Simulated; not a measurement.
Consider vertical energies of changing the electron count of CH3F2OV, SMILES [CH3][V](=[O])([F])[F] (Python API).

`run_ip.py`:
```python
"""Vertical ionisation energy and electron affinity of CH3F2OV."""

import logging
import sys

import dft as az
from ase import Atoms

logging.basicConfig(stream=sys.stdout, format="%(levelname)s %(message)s")
log = logging.getLogger("calc")
log.setLevel(logging.INFO)


def energy(molecule, charge=0, unpaired=0):
    calc = (
        molecule.calculation()
        .basis(gaussian="def2-SVPD")  # the orbital basis, by name
        .functional("PBE")
    )
    if charge:
        calc = calc.charge(charge)
    if unpaired:
        calc = calc.spin("collinear", total=unpaired)
    return calc.run(threads=1, backend="cpu").report["free_energy_ev"]

atoms = Atoms(["C", "V", "O", "F", "F", "H", "H", "H"], positions=[
    [-0.9871, -0.133, 0.5498],
    [0.8625, 0.0343, -0.4352],
    [1.9545, -1.0788, 0.3137],
    [0.7406, -0.4098, -2.2963],
    [1.5476, 1.8241, -0.3011],
    [-1.4275, -1.1064, 0.4497],
    [-0.8937, 0.1777, 1.6134],
    [-1.7047, 0.6349, 0.0503],
])
mol = az.Crystal.molecule_from_ase(atoms)

# total-energy differences at one geometry
parent = energy(mol, 0, 0)
cation = energy(mol, 1, 1)
log.info(f"E(N)   = {parent:.5f} eV")
log.info(f"E(N-1) = {cation:.5f} eV  (1 unpaired)")
log.info(f"vertical ionisation energy {cation - parent:.3f} eV")
anion = energy(mol, -1, 1)
log.info(f"E(N+1) = {anion:.5f} eV  (1 unpaired)")
log.info(f"vertical electron affinity {parent - anion:.3f} eV" + ("" if anion < parent else " (unbound in this basis)"))
log.info(f"fundamental gap IP - EA = {cation + anion - 2 * parent:.3f} eV")
```

What does it cost to change the electron count at this fixed geometry?

At this unrelaxed geometry removing an electron costs 11.74 eV and adding one releases 2.68 eV.

The run itself:

Output of `python run_ip.py`:
```text
INFO E(N)   = -34234.23604 eV
INFO E(N-1) = -34222.50066 eV  (1 unpaired)
INFO vertical ionisation energy 11.735 eV
INFO E(N+1) = -34236.91416 eV  (1 unpaired)
INFO vertical electron affinity 2.678 eV
INFO fundamental gap IP - EA = 9.057 eV
```

Total energies depend on the basis set; only differences at equal settings carry meaning. The geometry is a force-field or estimated start, not a minimum of this method, and the basis set is short of its limit. All parts are taken at fixed geometry, without zero-point energy. At an unrelaxed start these energies can be a whole eV from those at the minimum, and a small affinity can change sign. Timing: 97 s on 1 thread of Arm Neoverse V2 (shared host), peak memory 0.5 GiB.
